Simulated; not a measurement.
# CaZn2Sb2: relaxing cell and atoms, phonons and elastic constants, part 2 of 4

The task, for CaZn2Sb2: 4 runs in a chain (relaxing cell and atoms, phonons and elastic constants).

DFT r2SCAN, scalar-relativistic, plane waves, PAW.

## Step 3: Phonons

It takes the final geometry of step 2.

Input file input.yaml:

```yaml
crystal:
  lattice:
    - [4.4411509352, 0.0, 0.0]
    - [-2.2205754676, 3.8461495319, 0.0]
    - [0.0, 0.0, 7.4621533678]
  atoms:
    - { symbol: Ca, position: [0.0, 0.0, 0.0] }
    - { symbol: Zn, position: [0.3333333333, 0.6666666667, 0.6321799349] }
    - { symbol: Zn, position: [0.6666666667, 0.3333333333, 0.3678200651] }
    - { symbol: Sb, position: [0.3333333333, 0.6666666667, 0.2589232895] }
    - { symbol: Sb, position: [0.6666666667, 0.3333333333, 0.7410767105] }
scf:
  occupations: { method: fermi_dirac, width: 0.05 }
output:
  eigenvalues: true
hamiltonian:
  xc: r2scan
phonons:
  method: fd
  supercell: [1, 1, 1]
  amplitude: 0.01
  eigenvectors: true
kpoints:
  mp_grid: { grid: [12, 12, 6] }
```

Command:

```bash
dft run input.yaml --threads 8 --pin off --max-ram 16384MiB --backend cpu --events-out ev --progress --plain --runs-dir out
```

The log of the run:

```text
Warning: RAYON_NUM_THREADS=8 ignored (pool sized by the plan → 8); use --threads N
Engine: dft, aarch64-unknown-linux-gnu
Pseudopotentials: kind: paw
Pseudopotential: Ca, paw, valence charge 10, recommended cutoff 500 eV (meta_gga), Ca.paw
Pseudopotential: Zn, paw, valence charge 12, recommended cutoff 500 eV (meta_gga), Zn.paw
Pseudopotential: Sb, paw, valence charge 15, recommended cutoff 500 eV (meta_gga), Sb.paw
Functional definition: r2SCAN
  parameter k0 = 0.174
  parameter k1 = 0.065
  parameter a1 = 4.9479
  exchange = r2scan_x(k0 = k0, k1 = k1, a1 = a1)
  correlation = r2scan_c
Crystal: 5 atoms, lattice volume = 127.464 Å³
Basis set: ecut = 500 eV, 3213 PW (Γ), exchange–correlation on 180×180×300 points (125 copies of the dense FFT grid, shifted against one another)
Bands: 39, of which v1, the nominal top of the filled ones, is band 32 counted from 1 (31 counted from 0)
Symmetry: 12 space group operations
k-points: 100 of 864
Non-local potential: Ca, projectors of the file, l = 0: 3, l = 1: 2, l = 2: 2
Non-local potential: Zn, projectors of the file, l = 0: 2, l = 1: 2, l = 2: 3, l = 3: 1
Non-local potential: Sb, projectors of the file, l = 0: 2, l = 1: 2, l = 2: 2, l = 3: 2
PAW form: soft (Blöchl's): semilocal exchange-correlation on the pseudo side does not see the compensation charge
PAW frozen core: Ca, regenerated for the run's functional (the file was generated under x = pbe(κ = 0.804, μ = 0.2195149727645171), c = pbe(β = 0.06672455060314922))
PAW frozen core: Zn, regenerated for the run's functional (the file was generated under x = pbe(κ = 0.804, μ = 0.2195149727645171), c = pbe(β = 0.06672455060314922))
PAW frozen core: Sb, regenerated for the run's functional (the file was generated under x = pbe(κ = 0.804, μ = 0.2195149727645171), c = pbe(β = 0.06672455060314922))
PAW one-centre angular grid: Ca, 302 points (default); XC on 160 Gauss nodes
PAW one-centre angular grid: Zn, 590 points (default); XC on 261 of its mesh's 2673 points in the sphere
PAW one-centre angular grid: Sb, 590 points (default); XC on 160 Gauss nodes
Initial density: superposition of atomic densities (neutral atoms: chi_scale 0, normalization atom), corrected by the library's trained network
Initial wavefunctions: pseudopotential atomic-orbital guess
Functional: x = r2scan, c = r2scan; τ floored in thin density (d = 2e-4 eV/Å³)
SCF iter   1: F=—  HF=-21474.066149 eV  |F-HF|=—  |Δ(HF+E_count)|=         —  Δρ=1.25e-2  dr2=1.21e-1  dr2_τ=9.15e-3  ethr=1.77e-3  ⟨swp⟩=9.9  Hψ=20517  notcnv=0  defer=7
preconditioner: auto → Kerker (q_TF=auto, 2.432 Å⁻¹)  [metal: Δε(μ)=0.071 eV  Ē_g=9.637 eV  σ=0.050 eV  W_gap=0.34  n_scr=34 (ndim 8)  ℏωp=19.7 eV  f_vac=0.027  D(μ)=0.08/eV (n_scr^D=0)]
SCF iter   2: F=—  HF=-21474.107182 eV  |F-HF|=—  |Δ(HF+E_count)|=   4.10e-2  Δρ=2.94e-3  dr2=1.95e-2  dr2_τ=4.26e-4  ethr=1.89e-4  ⟨swp⟩=2.6  Hψ=7090  notcnv=0  defer=164
preconditioner: auto → Resta (q_TF=auto, 2.432 Å⁻¹)  ε∞=5.4  [insulator: Δε(μ)=0.133 eV  Ē_g=9.396 eV  σ=0.050 eV  W_gap=0.58  n_scr=34 (ndim 8)  ℏωp=19.7 eV  f_vac=0.027  D(μ)=0.05/eV (n_scr^D=0)  ε∞_Penn≈5.4]
SCF iter   3: F=—  HF=-21474.101690 eV  |F-HF|=—  |Δ(HF+E_count)|=   5.49e-3  Δρ=2.90e-3  dr2=9.70e-3  dr2_τ=9.39e-5  ethr=3.04e-5  ⟨swp⟩=2.0  Hψ=5880  notcnv=0  defer=164
SCF iter   4: F=—  HF=-21474.100231 eV  |F-HF|=—  |Δ(HF+E_count)|=   1.46e-3  Δρ=5.35e-4  dr2=4.03e-4  dr2_τ=2.39e-5  ethr=1.52e-5  ⟨swp⟩=2.1  Hψ=6380  notcnv=0  defer=164
SCF iter   5: F=—  HF=-21474.100430 eV  |F-HF|=—  |Δ(HF+E_count)|=   1.98e-4  Δρ=1.62e-4  dr2=6.19e-5  dr2_τ=1.10e-6  ethr=6.30e-7  ⟨swp⟩=2.0  Hψ=5745  notcnv=0  defer=164
SCF iter   6: F=—  HF=-21474.100449 eV  |F-HF|=—  |Δ(HF+E_count)|=   1.90e-5  Δρ=4.16e-5  dr2=2.38e-6  dr2_τ=1.35e-7  ethr=9.67e-8  ⟨swp⟩=2.0  Hψ=5838  notcnv=0  defer=164
SCF iter   7: F=—  HF=-21474.100411 eV  |F-HF|=—  |Δ(HF+E_count)|=   3.79e-5  Δρ=1.86e-5  dr2=4.98e-7  dr2_τ=1.50e-8  ethr=3.71e-9  ⟨swp⟩=2.0  Hψ=7006  notcnv=0  defer=164
SCF iter   8: F=—  HF=-21474.100411 eV  |F-HF|=—  |Δ(HF+E_count)|=   1.84e-7  Δρ=4.49e-6  dr2=4.24e-8  dr2_τ=1.88e-9  ethr=7.77e-10  ⟨swp⟩=2.0  Hψ=5538  notcnv=0  defer=164
SCF iter   9: F=—  HF=-21474.100411 eV  |F-HF|=—  |Δ(HF+E_count)|=   2.14e-8  Δρ=2.37e-6  dr2=7.61e-9  dr2_τ=1.01e-10  ethr=6.62e-11  ⟨swp⟩=2.0  Hψ=6817  notcnv=0  defer=164
SCF iter  10: F=-21474.100411 eV  HF=-21474.100411 eV  |F-HF|=3.64e-11  |Δ(HF+E_count)|=   1.53e-9  Δρ=2.94e-7  dr2=2.33e-10  dr2_τ=7.86e-12  ethr=1.56e-12  ⟨swp⟩=9.2  Hψ=18997  notcnv=0
SCF 1 converged in 10 iterations: F = -21474.100411 eV  dr2 = 2.33e-10
Initial density: handed on by an earlier stage of this run
Initial wavefunctions: those handed on with the density
iter 1 solved again at ethr=1.00e-12 eV; its pass at ethr=3.10e-3 eV (dr2=2.34e-10 eV) is discarded
SCF iter   1: F=—  HF=-21474.100411 eV  |F-HF|=—  |Δ(HF+E_count)|=         —  Δρ=2.94e-7  dr2=2.33e-10  dr2_τ=7.87e-12  ethr=1.00e-12  ⟨swp⟩=2.7  Hψ=17461  notcnv=0
preconditioner: auto → Resta (q_TF=auto, 2.432 Å⁻¹)  ε∞=5.5  [insulator: Δε(μ)=0.132 eV  Ē_g=9.343 eV  σ=0.050 eV  W_gap=0.58  n_scr=34 (ndim 8)  ℏωp=19.7 eV  f_vac=0.025  D(μ)=0.05/eV (n_scr^D=0)  ε∞_Penn≈5.5]
SCF iter   2: F=-21474.100411 eV  HF=-21474.100411 eV  |F-HF|=1.46e-11  |Δ(HF+E_count)|=  2.18e-11  Δρ=1.81e-7  dr2=7.62e-11  dr2_τ=1.58e-12  ethr=1.00e-12  ⟨swp⟩=4.0  Hψ=11239  notcnv=0
SCF 2 converged in 2 iterations: F = -21474.100411 eV  dr2 = 7.62e-11
Symmetry: 2 space group operations
k-points: 242 of 864 (time reversal used)
iter 1 solved again at ethr=7.10e-8 eV; its pass at ethr=3.10e-3 eV (dr2=4.55e-5 eV) is discarded
SCF iter   1: F=—  HF=-21474.100297 eV  |F-HF|=—  |Δ(HF+E_count)|=         —  Δρ=1.32e-4  dr2=4.79e-5  dr2_τ=1.03e-6  ethr=7.10e-8  ⟨swp⟩=2.9  Hψ=48766  notcnv=0  defer=392
SCF iter   2: F=—  HF=-21474.100294 eV  |F-HF|=—  |Δ(HF+E_count)|=   3.26e-6  Δρ=7.49e-5  dr2=1.50e-5  dr2_τ=2.69e-7  ethr=7.10e-8  ⟨swp⟩=2.2  Hψ=11985  notcnv=0  defer=392
SCF iter   3: F=—  HF=-21474.100295 eV  |F-HF|=—  |Δ(HF+E_count)|=   1.04e-6  Δρ=3.66e-5  dr2=1.49e-6  dr2_τ=3.19e-8  ethr=2.35e-8  ⟨swp⟩=2.0  Hψ=13533  notcnv=0  defer=392
SCF iter   4: F=—  HF=-21474.100254 eV  |F-HF|=—  |Δ(HF+E_count)|=   4.13e-5  Δρ=1.38e-5  dr2=2.58e-7  dr2_τ=6.86e-9  ethr=2.32e-9  ⟨swp⟩=2.0  Hψ=13293  notcnv=0  defer=392
SCF iter   5: F=—  HF=-21474.100254 eV  |F-HF|=—  |Δ(HF+E_count)|=   1.28e-7  Δρ=4.44e-6  dr2=2.45e-8  dr2_τ=5.65e-10  ethr=4.03e-10  ⟨swp⟩=2.0  Hψ=14103  notcnv=0  defer=392
SCF iter   6: F=—  HF=-21474.100254 eV  |F-HF|=—  |Δ(HF+E_count)|=   1.66e-8  Δρ=8.42e-7  dr2=8.99e-10  dr2_τ=3.22e-11  ethr=3.82e-11  ⟨swp⟩=2.0  Hψ=15241  notcnv=0  defer=392
SCF iter   7: F=—  HF=-21474.100254 eV  |F-HF|=—  |Δ(HF+E_count)|=  7.68e-10  Δρ=2.53e-7  dr2=1.06e-10  dr2_τ=3.50e-12  ethr=1.41e-12  ⟨swp⟩=2.0  Hψ=14091  notcnv=0  defer=392
SCF iter   8: F=-21474.100254 eV  HF=-21474.100254 eV  |F-HF|=7.28e-12  |Δ(HF+E_count)|=  4.73e-11  Δρ=1.11e-7  dr2=1.33e-11  dr2_τ=2.14e-13  ethr=1.00e-12  ⟨swp⟩=4.6  Hψ=33107  notcnv=0
SCF 3 converged in 8 iterations: F = -21474.100254 eV  dr2 = 1.33e-11
iter 1 solved again at ethr=1.57e-7 eV; its pass at ethr=3.10e-3 eV (dr2=1.00e-4 eV) is discarded
SCF iter   1: F=—  HF=-21474.100174 eV  |F-HF|=—  |Δ(HF+E_count)|=         —  Δρ=1.69e-4  dr2=6.21e-5  dr2_τ=1.57e-6  ethr=1.57e-7  ⟨swp⟩=2.2  Hψ=49699  notcnv=0  defer=377
preconditioner: auto → Resta (q_TF=auto, 2.432 Å⁻¹)  ε∞=5.5  [insulator: Δε(μ)=0.122 eV  Ē_g=9.344 eV  σ=0.050 eV  W_gap=0.54  n_scr=34 (ndim 8)  ℏωp=19.7 eV  f_vac=0.025  D(μ)=0.05/eV (n_scr^D=0)  ε∞_Penn≈5.5]
SCF iter   2: F=—  HF=-21474.100174 eV  |F-HF|=—  |Δ(HF+E_count)|=   3.79e-7  Δρ=9.39e-5  dr2=1.96e-5  dr2_τ=2.25e-7  ethr=9.70e-8  ⟨swp⟩=2.1  Hψ=11085  notcnv=0  defer=377
SCF iter   3: F=—  HF=-21474.100176 eV  |F-HF|=—  |Δ(HF+E_count)|=   2.44e-6  Δρ=3.35e-5  dr2=1.23e-6  dr2_τ=2.77e-8  ethr=3.06e-8  ⟨swp⟩=2.0  Hψ=13525  notcnv=0  defer=377
SCF iter   4: F=—  HF=-21474.100138 eV  |F-HF|=—  |Δ(HF+E_count)|=   3.85e-5  Δρ=1.93e-5  dr2=4.11e-7  dr2_τ=7.00e-9  ethr=1.92e-9  ⟨swp⟩=2.0  Hψ=13390  notcnv=0  defer=377
SCF iter   5: F=—  HF=-21474.100138 eV  |F-HF|=—  |Δ(HF+E_count)|=   1.67e-8  Δρ=5.41e-6  dr2=4.77e-8  dr2_τ=7.96e-10  ethr=6.43e-10  ⟨swp⟩=2.0  Hψ=13171  notcnv=0  defer=377
SCF iter   6: F=—  HF=-21474.100138 eV  |F-HF|=—  |Δ(HF+E_count)|=   2.50e-8  Δρ=1.16e-6  dr2=2.11e-9  dr2_τ=4.50e-11  ethr=7.46e-11  ⟨swp⟩=2.0  Hψ=14111  notcnv=0  defer=377
SCF iter   7: F=—  HF=-21474.100138 eV  |F-HF|=—  |Δ(HF+E_count)|=   1.67e-9  Δρ=3.32e-7  dr2=1.89e-10  dr2_τ=5.11e-12  ethr=3.29e-12  ⟨swp⟩=2.1  Hψ=13690  notcnv=0  defer=377
SCF iter   8: F=-21474.100138 eV  HF=-21474.100138 eV  |F-HF|=7.28e-12  |Δ(HF+E_count)|=  7.28e-11  Δρ=9.28e-8  dr2=1.42e-11  dr2_τ=4.48e-13  ethr=1.00e-12  ⟨swp⟩=5.0  Hψ=35513  notcnv=0
SCF 4 converged in 8 iterations: F = -21474.100138 eV  dr2 = 1.42e-11
iter 1 solved again at ethr=2.64e-10 eV; its pass at ethr=3.10e-3 eV (dr2=1.69e-7 eV) is discarded
SCF iter   1: F=—  HF=-21474.100140 eV  |F-HF|=—  |Δ(HF+E_count)|=         —  Δρ=1.51e-5  dr2=7.77e-8  dr2_τ=3.25e-6  ethr=2.64e-10  ⟨swp⟩=3.0  Hψ=48853  notcnv=0  defer=375
preconditioner: auto → Resta (q_TF=auto, 2.432 Å⁻¹)  ε∞=5.5  [insulator: Δε(μ)=0.140 eV  Ē_g=9.342 eV  σ=0.050 eV  W_gap=0.60  n_scr=34 (ndim 8)  ℏωp=19.7 eV  f_vac=0.025  D(μ)=0.05/eV (n_scr^D=0)  ε∞_Penn≈5.5]
SCF iter   2: F=—  HF=-21474.100140 eV  |F-HF|=—  |Δ(HF+E_count)|=   6.52e-7  Δρ=8.67e-6  dr2=2.74e-8  dr2_τ=1.12e-9  ethr=1.21e-10  ⟨swp⟩=2.0  Hψ=16066  notcnv=0  defer=375
SCF iter   3: F=—  HF=-21474.100140 eV  |F-HF|=—  |Δ(HF+E_count)|=   1.68e-8  Δρ=8.47e-7  dr2=8.35e-10  dr2_τ=9.76e-11  ethr=4.29e-11  ⟨swp⟩=2.0  Hψ=13376  notcnv=0  defer=375
SCF iter   4: F=—  HF=-21474.100140 eV  |F-HF|=—  |Δ(HF+E_count)|=  4.44e-10  Δρ=5.04e-7  dr2=2.78e-10  dr2_τ=4.39e-12  ethr=1.00e-12  ⟨swp⟩=5.0  Hψ=37517  notcnv=0
SCF iter   5: F=—  HF=-21474.100140 eV  |F-HF|=—  |Δ(HF+E_count)|=  5.82e-11  Δρ=3.31e-7  dr2=1.04e-10  dr2_τ=1.57e-12  ethr=1.00e-12  ⟨swp⟩=5.0  Hψ=34215  notcnv=0
SCF iter   6: F=-21474.100140 eV  HF=-21474.100140 eV  |F-HF|=3.64e-12  |Δ(HF+E_count)|=  2.55e-11  Δρ=4.96e-8  dr2=4.88e-12  dr2_τ=1.04e-13  ethr=1.00e-12  ⟨swp⟩=4.3  Hψ=30451  notcnv=0
SCF 5 converged in 6 iterations: F = -21474.100140 eV  dr2 = 4.88e-12
iter 1 solved again at ethr=6.42e-8 eV; its pass at ethr=3.10e-3 eV (dr2=4.11e-5 eV) is discarded
SCF iter   1: F=—  HF=-21474.100250 eV  |F-HF|=—  |Δ(HF+E_count)|=         —  Δρ=1.38e-4  dr2=5.16e-5  dr2_τ=1.21e-6  ethr=6.42e-8  ⟨swp⟩=3.0  Hψ=45140  notcnv=0  defer=289
preconditioner: auto → Resta (q_TF=auto, 2.432 Å⁻¹)  ε∞=5.5  [insulator: Δε(μ)=0.131 eV  Ē_g=9.342 eV  σ=0.050 eV  W_gap=0.57  n_scr=34 (ndim 8)  ℏωp=19.7 eV  f_vac=0.025  D(μ)=0.05/eV (n_scr^D=0)  ε∞_Penn≈5.5]
SCF iter   2: F=—  HF=-21474.100250 eV  |F-HF|=—  |Δ(HF+E_count)|=   5.53e-7  Δρ=7.71e-5  dr2=1.26e-5  dr2_τ=1.09e-7  ethr=6.42e-8  ⟨swp⟩=2.0  Hψ=11271  notcnv=0  defer=289
SCF iter   3: F=—  HF=-21474.100253 eV  |F-HF|=—  |Δ(HF+E_count)|=   2.61e-6  Δρ=3.07e-5  dr2=1.20e-6  dr2_τ=1.80e-8  ethr=1.97e-8  ⟨swp⟩=2.0  Hψ=13407  notcnv=0  defer=289
SCF iter   4: F=—  HF=-21474.100212 eV  |F-HF|=—  |Δ(HF+E_count)|=   4.07e-5  Δρ=1.65e-5  dr2=2.67e-7  dr2_τ=3.57e-9  ethr=1.87e-9  ⟨swp⟩=2.0  Hψ=13301  notcnv=0  defer=289
SCF iter   5: F=—  HF=-21474.100212 eV  |F-HF|=—  |Δ(HF+E_count)|=   1.52e-8  Δρ=4.26e-6  dr2=2.99e-8  dr2_τ=3.75e-10  ethr=4.17e-10  ⟨swp⟩=2.0  Hψ=13284  notcnv=0  defer=289
SCF iter   6: F=—  HF=-21474.100212 eV  |F-HF|=—  |Δ(HF+E_count)|=   1.65e-8  Δρ=9.90e-7  dr2=2.07e-9  dr2_τ=4.17e-11  ethr=4.67e-11  ⟨swp⟩=2.0  Hψ=13407  notcnv=0  defer=289
SCF iter   7: F=—  HF=-21474.100212 eV  |F-HF|=—  |Δ(HF+E_count)|=   1.18e-9  Δρ=4.46e-7  dr2=2.15e-10  dr2_τ=7.53e-12  ethr=3.23e-12  ⟨swp⟩=2.0  Hψ=16554  notcnv=0  defer=289
SCF iter   8: F=—  HF=-21474.100212 eV  |F-HF|=—  |Δ(HF+E_count)|=  6.55e-11  Δρ=3.32e-7  dr2=8.90e-11  dr2_τ=1.01e-12  ethr=1.00e-12  ⟨swp⟩=5.0  Hψ=34909  notcnv=0
SCF iter   9: F=-21474.100212 eV  HF=-21474.100212 eV  |F-HF|=0.00e0  |Δ(HF+E_count)|=  5.82e-11  Δρ=6.72e-8  dr2=6.41e-12  dr2_τ=1.67e-13  ethr=1.00e-12  ⟨swp⟩=4.9  Hψ=27762  notcnv=0
SCF 6 converged in 9 iterations: F = -21474.100212 eV  dr2 = 6.41e-12
iter 1 solved again at ethr=4.13e-10 eV; its pass at ethr=3.10e-3 eV (dr2=2.65e-7 eV) is discarded
SCF iter   1: F=—  HF=-21474.100217 eV  |F-HF|=—  |Δ(HF+E_count)|=         —  Δρ=2.59e-5  dr2=2.91e-7  dr2_τ=1.86e-6  ethr=4.13e-10  ⟨swp⟩=3.0  Hψ=41727  notcnv=0  defer=291
preconditioner: auto → Resta (q_TF=auto, 2.432 Å⁻¹)  ε∞=5.5  [insulator: Δε(μ)=0.125 eV  Ē_g=9.342 eV  σ=0.050 eV  W_gap=0.55  n_scr=34 (ndim 8)  ℏωp=19.7 eV  f_vac=0.025  D(μ)=0.05/eV (n_scr^D=0)  ε∞_Penn≈5.5]
SCF iter   2: F=—  HF=-21474.100218 eV  |F-HF|=—  |Δ(HF+E_count)|=   1.13e-6  Δρ=7.21e-6  dr2=1.62e-8  dr2_τ=7.04e-10  ethr=4.13e-10  ⟨swp⟩=2.0  Hψ=13414  notcnv=0  defer=291
SCF iter   3: F=—  HF=-21474.100218 eV  |F-HF|=—  |Δ(HF+E_count)|=  2.44e-10  Δρ=5.23e-6  dr2=1.04e-8  dr2_τ=1.94e-10  ethr=2.53e-11  ⟨swp⟩=2.0  Hψ=13370  notcnv=0  defer=291
SCF iter   4: F=—  HF=-21474.100218 eV  |F-HF|=—  |Δ(HF+E_count)|=   3.98e-9  Δρ=1.93e-6  dr2=1.45e-9  dr2_τ=4.24e-11  ethr=1.62e-11  ⟨swp⟩=2.0  Hψ=12142  notcnv=0  defer=291
SCF iter   5: F=—  HF=-21474.100218 eV  |F-HF|=—  |Δ(HF+E_count)|=   1.49e-9  Δρ=7.49e-7  dr2=3.65e-10  dr2_τ=5.88e-12  ethr=2.26e-12  ⟨swp⟩=2.0  Hψ=12635  notcnv=0  defer=291
SCF iter   6: F=-21474.100218 eV  HF=-21474.100218 eV  |F-HF|=7.28e-12  |Δ(HF+E_count)|=  2.98e-10  Δρ=2.39e-7  dr2=6.57e-11  dr2_τ=7.21e-13  ethr=1.00e-12  ⟨swp⟩=5.0  Hψ=36105  notcnv=0
SCF 7 converged in 6 iterations: F = -21474.100218 eV  dr2 = 6.57e-11
SCF converged after 2 iterations
Free energy (F): -21474.100411 eV
Harris-Foulkes:  -21474.100411 eV  (|F-HF|=1.46e-11)
Internal energy: -21474.099921 eV  (E = F + TS)
E sigma→0 (E₀):  -21474.100166 eV
Entropy (-TS):   -0.000490 eV (-0.098 meV/atom)
Fermi energy:    8.923358 eV
--- Per-component energies (eV) ---
  E_band       = -482.987653
  E_kinetic    = 953.151543
  E_local      = -7895.682826  (includes V_loc(G=0)·N_el)
  E_nonlocal   = 2025.199415
  E_hartree    = 3404.733439
  E_xc         = -639.535544
  E_vxc        = -506.844694  (∫ρ·V_xc dr)
  E_paw        = -13769.620705  (= ΣΔE_a)
  E_vpaw       = -1899.645474  (= ΣTr[D̂ρ^β])
  E_aug_tail   = -0.000110  (compensation charges beyond the density's cutoff)
  E_vtau       = 31.367573  (kinetic-family band-sum trace: ∫τ·v_τ [+ j·A + Jᵃ·Aᵃ] dr)
  E_ewald      = -5552.771305
  E_core_change = 0.426171  (= ΣΔE_core)
  E_smearing   = -0.000490  (= −TS)
  E_closure    = -0.000000  (closes the sum)
  Σ components = -21474.100411   (vs F -21474.100411, Δ=0.00e0)
--- Forces (eV/Å), atoms counted from 1 ---
  atom   1  Ca    -0.00000000     0.00000000     0.00000000
  atom   2  Zn    -0.00000000    -0.00000000    -0.00014713
  atom   3  Zn    -0.00000000     0.00000000     0.00014713
  atom   4  Sb    -0.00000000    -0.00000000     0.00003196
  atom   5  Sb    -0.00000000     0.00000000    -0.00003196
  max |Σ_I F_I| component: 5.55e-17 eV/Å
--- Band table (eV; the first three rows and the last of 100) ---
  k-point 0: bands = ["-34.6541", "-20.5199", "-20.5199", "-20.5196", "-20.5196", "-20.4963", "-20.4956", "-20.4873", "-20.4873", "-20.4859", "-20.4859", "-14.8126", "-14.7649", "-14.7649", "-2.6169", "-1.4404", "0.8560", "0.8560", "0.9032", "0.9032", "1.0340", "1.0340", "1.1053", "1.1409", "1.1904", "1.1904", "3.4176", "7.4176", "7.4176", "8.7687", "8.8616", "8.8616", "8.9941", "10.5397", "10.8881", "11.1492", "11.1492", "11.8728", "11.8728"]
  k-point 1: bands = ["-34.6541", "-20.5204", "-20.5204", "-20.5191", "-20.5191", "-20.4963", "-20.4957", "-20.4873", "-20.4873", "-20.4860", "-20.4860", "-14.8126", "-14.7649", "-14.7649", "-2.5693", "-1.5194", "0.8550", "0.8550", "0.9036", "0.9036", "1.0347", "1.0347", "1.0757", "1.1183", "1.1900", "1.1900", "3.6762", "7.4835", "7.4835", "8.0888", "8.7025", "8.7025", "9.0110", "10.8437", "11.1983", "11.2190", "11.2190", "11.9049", "11.9049"]
  k-point 2: bands = ["-34.6541", "-20.5208", "-20.5208", "-20.5187", "-20.5187", "-20.4961", "-20.4958", "-20.4870", "-20.4870", "-20.4863", "-20.4863", "-14.8126", "-14.7649", "-14.7649", "-2.4477", "-1.7025", "0.8531", "0.8531", "0.9045", "0.9045", "0.9977", "1.0362", "1.0362", "1.1136", "1.1892", "1.1892", "4.2937", "7.0308", "7.6747", "7.6747", "8.3545", "8.3545", "9.0650", "10.7442", "11.2158", "11.2158", "11.9797", "12.2609", "12.2609"]
  k-point 99: bands = ["-34.6523", "-20.5195", "-20.5187", "-20.5187", "-20.5167", "-20.4936", "-20.4936", "-20.4870", "-20.4866", "-20.4866", "-20.4859", "-14.7998", "-14.7908", "-14.7908", "-1.1353", "-1.1353", "0.9472", "0.9811", "0.9811", "0.9863", "1.0001", "1.0568", "1.0568", "1.1383", "1.4034", "1.4034", "3.3691", "3.3691", "4.8748", "5.6361", "6.9339", "6.9339", "10.3886", "10.3886", "12.1041", "12.6941", "12.6941", "12.8448", "13.5165"]
--- Phonons: 5 displaced members + reference (amplitude 0.01 Å, Σ member SCF iterations 37) ---
  symmetry images taken by strict's conditions (phonons.symmetry_images: auto; settled by no image being taken that strict refuses)
  ASR residual: 2.116e-4 → 0.000e0 eV/Å²; symmetrization residual: 9.804e-5 eV/Å²
  largest component of a force at the reference: 1.5e-4 eV/Å
  ASR residual per site (eV/Å²): 4.98e-5 2.12e-4 2.12e-4 1.20e-4 1.20e-4
  Γ frequencies (cm⁻¹): 0.00 0.00 0.00 44.44 44.44 98.49 132.64 132.64 135.38 140.48 166.53 166.53 169.69 169.69 187.02
  density of states and harmonic sums: on the 16×16×9 q-mesh, interpolated from the force constants of a 1×1×1 supercell (no non-analytic term)
  largest difference from the sums on the solved wave vectors: F 5.41e-1 eV, S 7.99e-4 and C_V 2.58e-4 eV/K
  zero-point energy: 0.111383 eV/cell   skipped modes (ω ≤ 0): 3   left out of the sums: 8.68e-5 of the cell's modes: C_V's classical limit lies that fraction below 3 k_B per atom; for a crystal, a wire or a layer, F and S can be off by more, and a phonons.interpolated_qmesh denser along its periods is the remedy for the sampling
```

Wall time 4.3 min (8 threads of Arm Neoverse N1, shared host); peak memory 2 GiB.

Optical levels at the zone centre, without the three acoustic modes (i: imaginary):

```csv
cm⁻¹,meV,modes
44,5.5,2
98,12.2,1
133,16.4,2
135,16.8,1
140,17.4,1
167,20.6,2
170,21.0,2
187,23.2,1
```

Displacements in the lowest optical mode (44 cm⁻¹), eigenvector over the root of the mass, scaled so that the longest move is 1. It is one member of a degenerate level, so its direction within the level is arbitrary.

```csv
atom,x,y,z
Ca1,0.00,0.00,0.00
Zn2,1.00,0.00,0.00
Zn3,-1.00,0.00,0.00
Sb4,-0.93,0.00,0.00
Sb5,0.93,0.00,0.00
```

Displacements in the highest mode (187 cm⁻¹), eigenvector over the root of the mass, scaled so that the longest move is 1.

```csv
atom,x,y,z
Ca1,0.00,0.00,-1.00
Zn2,0.00,0.00,0.32
Zn3,0.00,0.00,0.32
Sb4,0.00,0.00,-0.01
Sb5,0.00,0.00,-0.01
```

[end of part 2 of 4]
